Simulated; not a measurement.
# C2H5NSi (SMILES C[SiH2]C#N) at BLYP/cc-pVDZ

What is the electronic atomisation energy of C2H5NSi at BLYP/cc-pVDZ? 

The results are computed with an electronic-structure code.

59 further runs of the same task are left out: 1 that didn't finish, 58 set aside as unsound or not needed.

### Step 1. The molecule

C2H5NSi: 9 atoms, total charge 0, spin state singlet. SMILES: `C[SiH2]C#N`. Geometry: relaxed at PBE0-D4/def2-TZVP.

Bond lengths: C1–Si2 1.859 Å, Si2–C3 1.855 Å, C3–N4 1.152 Å, C1–H5 1.092 Å, C1–H6 1.092 Å, C1–H7 1.092 Å, Si2–H8 1.482 Å, Si2–H9 1.482 Å. Some angles: C1–Si2–C3 108.8°, Si2–C3–N4 178.8°, C1–Si2–H8 112.7°, C1–Si2–H9 112.7°, C3–Si2–H8 106.1°, C3–Si2–H9 106.1°, Si2–C1–H5 110.7°, Si2–C1–H6 110.7°, Si2–C1–H7 110.1°, H8–Si2–H9 110.0°.

### Step 2. A single-point energy at BLYP/cc-pVDZ

Input file job.yaml:

```yaml
crystal:
  periodic: [false, false, false]
  atoms:
    - {symbol: C, position_ang: [-0.672000, 0.931100, -0.497500]}
    - {symbol: Si, position_ang: [-0.146800, -0.554600, 0.488300]}
    - {symbol: C, position_ang: [1.638300, -0.910100, 0.129800]}
    - {symbol: N, position_ang: [2.747300, -1.112400, -0.107600]}
    - {symbol: H, position_ang: [-0.554100, 0.746100, -1.566800]}
    - {symbol: H, position_ang: [-0.072800, 1.803400, -0.229800]}
    - {symbol: H, position_ang: [-1.721900, 1.160400, -0.300900]}
    - {symbol: H, position_ang: [-0.893300, -1.779400, 0.117000]}
    - {symbol: H, position_ang: [-0.236400, -0.330800, 1.950300]}
basis:
  gaussian:
    orbitals: cc-pVDZ
hamiltonian:
  xc: {name: BLYP}
accuracy: high
output:
  orbitals: {seedname: orbitals}
```

Launch:

```
$ dft run job.yaml --threads 1 --pin off --max-ram 3480MiB --events-out events.jsonl --progress --plain --runs-dir runs
```

Output:

```text
Warning: RAYON_NUM_THREADS=1 ignored (pool sized by the plan → 1); use --threads N
Functional definition: BLYP
  name "BLYP"
  parameter beta = 0.0042
  parameter a = 0.04918
  parameter b = 0.132
  parameter c = 0.2533
  parameter d = 0.349
  exchange = b88_x(beta = beta)
  correlation = lyp_c(a = a, b = b, c = c, d = d)
1991 factors; integrals over basis functions are off by at most 3.9e-9 eV
mean field evaluation 1: about -11511.0747 eV, gradient 6.4e1 eV
mean field evaluation 2: about -11491.3968 eV, gradient 1.0e2 eV
mean field evaluation 4: about -11521.0958 eV, gradient 7.3e0 eV
mean field evaluation 8: about -11521.2374 eV, gradient 1.6e-1 eV
mean field evaluation 16: about -11521.2375 eV, gradient 2.0e-6 eV
mean field -11521.23747076 eV, -423.3976676751 hartree, gradient 2.8e-8 eV, S^2 0.000000; 0 other end points of the search recorded, 0 dependent functions left out
reference -11521.23752561 eV, -423.3976696909 hartree; 19, 19 occupied and 66, 66 virtual orbitals, 1991 factors
Total energy: -11521.23752561 eV, -423.3976696909 hartree
```

It took 2 s on 1 thread of AMD EPYC 9R45 (Zen 5), shared host; peak memory 0.23 GiB.

### Step 3. The C atom at the same level

Input file input.yaml:

```yaml
crystal:
  periodic: [false, false, false]
  atoms:
    - symbol: C
      position_ang: [0.000000, 0.000000, 0.000000]
basis:
  gaussian: {orbitals: cc-pVDZ}
magnetization: {spin_polarized: true, initial_magnetization: 2}
hamiltonian: {xc: {name: BLYP}}
accuracy: high
```

Run the same way, it converges to -37.83784 Eh (log not shown).

### Step 4. The H atom at the same level

Input file input.yaml:

```yaml
crystal:
  periodic: [false, false, false]
  atoms:
    - {symbol: H, position_ang: [0.000000, 0.000000, 0.000000]}
basis:
  gaussian:
    orbitals: cc-pVDZ
magnetization:
  spin_polarized: true
  initial_magnetization: 1
hamiltonian:
  xc: {name: BLYP}
accuracy: high
```

Launch:

```
$ dft run input.yaml --threads 1 --pin off --max-ram 3480MiB --events-out events.jsonl --progress --plain --runs-dir runs
```

Output:

```text
Warning: RAYON_NUM_THREADS=1 ignored (pool sized by the plan → 1); use --threads N
Functional definition: BLYP
  name "BLYP"
  parameter beta = 0.0042
  parameter a = 0.04918
  parameter b = 0.132
  parameter c = 0.2533
  parameter d = 0.349
  exchange = b88_x(beta = beta)
  correlation = lyp_c(a = a, b = b, c = c, d = d)
15 factors; integrals over basis functions are off by at most 4.6e-8 eV
mean field evaluation 1: about -13.5051 eV, gradient 4.7e-1 eV
mean field evaluation 2: about -13.5079 eV, gradient 5.7e-2 eV
mean field evaluation 4: about -13.5078 eV, gradient 4.7e-5 eV
mean field evaluation 8: about -13.5078 eV, gradient 8.0e-9 eV
mean field -13.50779466 eV, -0.4964022977 hartree, gradient 8.0e-9 eV, S^2 0.750000; 0 other end points of the search recorded, 0 dependent functions left out
reference -13.50782071 eV, -0.4964032550 hartree; 1, 0 occupied and 4, 5 virtual orbitals, 15 factors
Total energy: -13.50782071 eV, -0.4964032550 hartree
```

Run time: 0.06 s. Hardware: 1 thread of AMD EPYC 9R45 (Zen 5), shared host.

### Step 5. The N atom at the same level

Input file in.yaml:

```yaml
crystal:
  periodic: [false, false, false]
  atoms:
    - symbol: "N"
      position_ang: [0.000000, 0.000000, 0.000000]
basis:
  gaussian: {orbitals: cc-pVDZ}
hamiltonian: {xc: {name: BLYP}}
total_charge: 0
magnetization: {spin_polarized: true, initial_magnetization: 3}
accuracy: high
```

Run the same way, it converges to -54.57257 Eh (log not shown).

### Step 6. The Si atom at the same level

Input file molecule.yaml:

```yaml
crystal:
  periodic: [false, false, false]
  atoms:
    - symbol: Si
      position_ang: [0.000000, 0.000000, 0.000000]
basis:
  gaussian:
    orbitals: cc-pVDZ
magnetization:
  spin_polarized: true
  initial_magnetization: 2
hamiltonian:
  xc: {name: BLYP}
accuracy: high
```

Run the same way, it converges to -289.37230 Eh (log not shown).

### Step 7. What came out

At BLYP/cc-pVDZ:

| quantity | value |
| --- | --- |
| molecule: total energy | -423.39767 Eh |
| molecule: HOMO energy | -7.80 eV |
| molecule: LUMO energy | -0.90 eV |
| molecule: HOMO–LUMO gap | 6.90 eV |
| C atom: total energy | -37.83784 Eh |
| C atom: ⟨S²⟩ | 2.002 |
| H atom: total energy | -0.49640 Eh |
| H atom: ⟨S²⟩ | 0.750 |
| N atom: total energy | -54.57257 Eh |
| N atom: ⟨S²⟩ | 3.752 |
| Si atom: total energy | -289.37230 Eh |
| Si atom: ⟨S²⟩ | 2.002 |
| electronic atomisation energy | 35.242 eV |

In words: Taking the molecule apart into free atoms costs 35.24 eV (813 kcal/mol), before zero-point energy and without spin-orbit coupling.
